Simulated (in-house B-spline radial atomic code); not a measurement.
# Ac²⁸⁺: parity violation, electron EDM and field shifts

How strongly does Ac²⁸⁺ (core [Kr] 4d10 4f14) respond to a weak charge, an electron EDM and a larger nucleus? Each constant is a sum over states, at Dirac-Hartree-Fock, with RPA, and on Brueckner orbitals.

Method: Dirac-Hartree-Fock, RPA and Brueckner orbitals, sums over states, B-spline basis. Code: an in-house B-spline radial atomic code, version 1.

### 1 Starting point

```
element     : actinium (Z = 89)
charge      : +28
closed core : [Kr] 4d10 4f14
nucleus     : mass number 227, rms radius 5.670 fm
```

### 2 The run

Settings:

```ini
basis_form = 2
Z = 89
core_configuration = [Kr] 4d10 4f14
rms_radius = 5.669742287528599
mass_number = 227
speed_of_light = 137.035999084
box_radius = 2.414
lmax = 6
intervals = 56
virtual_cutoff = 15842.0
```

The run is started by

```bash
$ python run_mb.py task.json out
```

task.json holds these settings.

The program writes no log. Results of the run, from its result record (rounded, main fields):

```text
{
  "status": "converged",
  "levels_used [hartree]": {
    "5s1/2": [-34.04803, -34.15826],
    "6s1/2": [-20.36211, -20.39922],
    "7s1/2": [-13.21178, -13.23382],
    "5p1/2": [-31.76273, -31.87074],
    "6p1/2": [-19.24897, -19.28615],
    "7p1/2": [-12.47334, -12.49693],
    "5p3/2": [-29.61999, -29.70532],
    "6p3/2": [-18.24732, -18.27888],
    "7p3/2": [-11.71028, -11.73248],
    "5d3/2": [-26.03337, -26.10439],
    "6d3/2": [-16.44012, -16.46911],
    "7d3/2": [-10.3663, -10.39002],
    "5d5/2": [-25.63238, -25.69921],
    "6d5/2": [-16.23803, -16.26573],
    "7d5/2": [-10.17989, -10.20307]
  },
  "lowest_core_excitation [hartree]": 4.42496
}
```

It took 50 s on 1 thread of Intel Xeon Platinum 8488C (Sapphire Rapids), shared host; peak memory 0.34 GiB.

Valence levels (eV):

```
state       DHF  Brueckner   shift
5s1/2  -926.494   -929.494   -3.00
6s1/2  -554.081   -555.091   -1.01
7s1/2  -359.511   -360.110  -0.600
5p1/2  -864.308   -867.247   -2.94
6p1/2  -523.791   -524.803   -1.01
7p1/2  -339.417   -340.059  -0.642
5p3/2  -806.001   -808.323   -2.32
6p3/2  -496.535   -497.394  -0.859
7p3/2  -318.653   -319.257  -0.604
```

### 3 Weak-charge mixing

In the record:

```text
{
  "pnc": [
    ["6s1/2", "5s1/2", 0.021773, 0.020308, 0.020226],
    ["5d3/2", "5s1/2", 0.18572, 0.17683, 0.17807],
    ["6p1/2", "5p1/2", 0.026918, 0.026499, 0.026716],
    ["5p3/2", "5p1/2", 0.21162, 0.2017, 0.20297],
    ["7s1/2", "5s1/2", 0.011061, 0.0097366, 0.0096739]
  ]
}
```

Size of E1 per unit weak charge (10⁻¹¹ e bohr):

```
upper – lower      DHF       RPA  Brueckner + RPA
6s1/2 – 5s1/2  0.02177   0.02031          0.02023
5d3/2 – 5s1/2   0.1857    0.1768           0.1781
6p1/2 – 5p1/2  0.02692   0.02650          0.02672
5p3/2 – 5p1/2   0.2116    0.2017           0.2030
7s1/2 – 5s1/2  0.01106  0.009737         0.009674
```

### 4 T-violating constants

From the result record:

```text
{
  "edm": [
    ["5s1/2", 398.75, 379.02, 381.78, -2.5421, -2.4185, -2.4361],
    ["6s1/2", 625.62, 630.99, 633.76, -3.99, -4.026, -4.0437],
    ["5p1/2", -429.26, -410.6, -413.21, 2.7368, 2.6202, 2.6369],
    ["6p1/2", -661.23, -669.17, -671.99, 4.2172, 4.2697, 4.2877]
  ]
}
```

Enhancement factor of the electron EDM:

```
state     DHF     RPA  Brueckner + RPA
5s1/2   398.8   379.0            381.8
6s1/2   625.6   631.0            633.8
5p1/2  -429.3  -410.6           -413.2
6p1/2  -661.2  -669.2           -672.0
```

### 5 Field shifts

From the result record:

```text
{
  "field_shift [state, GHz/fm^2 (three levels)]": [
    ["5s1/2", 2442.1, 2435.7, 2459.3],
    ["6s1/2", 1098.0, 1089.4, 1095.5],
    ["5p1/2", 268.15, 170.87, 172.85],
    ["6p1/2", 123.6, 77.352, 77.868],
    ["5p3/2", 0.0060359, -71.766, -72.727],
    ["6p3/2", 0.0029101, -35.097, -35.372],
    ["5d3/2", 5.6302e-05, -62.749, -63.679],
    ["6d3/2", 2.9252e-05, -31.968, -32.24],
    ["5d5/2", 2.7052e-09, -58.433, -59.25],
    ["6d5/2", 1.8528e-09, -29.849, -30.083]
  ]
}
```

Field-shift constants (GHz/fm²):

```
state        DHF     RPA  Brueckner + RPA
5s1/2       2442    2436             2459
6s1/2       1098    1089             1096
5p1/2      268.1   170.9            172.8
6p1/2      123.6   77.35            77.87
5p3/2   0.006036  -71.77           -72.73
6p3/2   0.002910  -35.10           -35.37
5d3/2  5.630e-05  -62.75           -63.68
6d3/2  2.925e-05  -31.97           -32.24
```

### 6 Outcome

```
                               quantity                   value
E1 (6s1/2 – 5s1/2) per unit weak charge  0.02023 × 10⁻¹¹ e bohr
                 EDM enhancement, 5s1/2                   381.8
 atomic EDM per C_SP and nucleon, 5s1/2     -2.436 × 10⁻²⁰ e cm
                     field shift, 5s1/2            2459 GHz/fm²
```

What this shows: The 6s1/2 – 5s1/2 amplitude changes by -6.7 % from DHF to RPA and by -0.40 % more on Brueckner orbitals. The EDM enhancement of 5s1/2 is 382, so the atom's EDM exceeds the electron's own. These effects come from s and p1/2 electrons at the nucleus and grow steeply with Z. 5p3/2 has no density at the nucleus, so its DHF field shift is near zero; the RPA value, -71.8 GHz/fm², comes from the core's response and has the opposite sign to that of the s states. Breit, QED, the neutron skin and higher orders are left out.
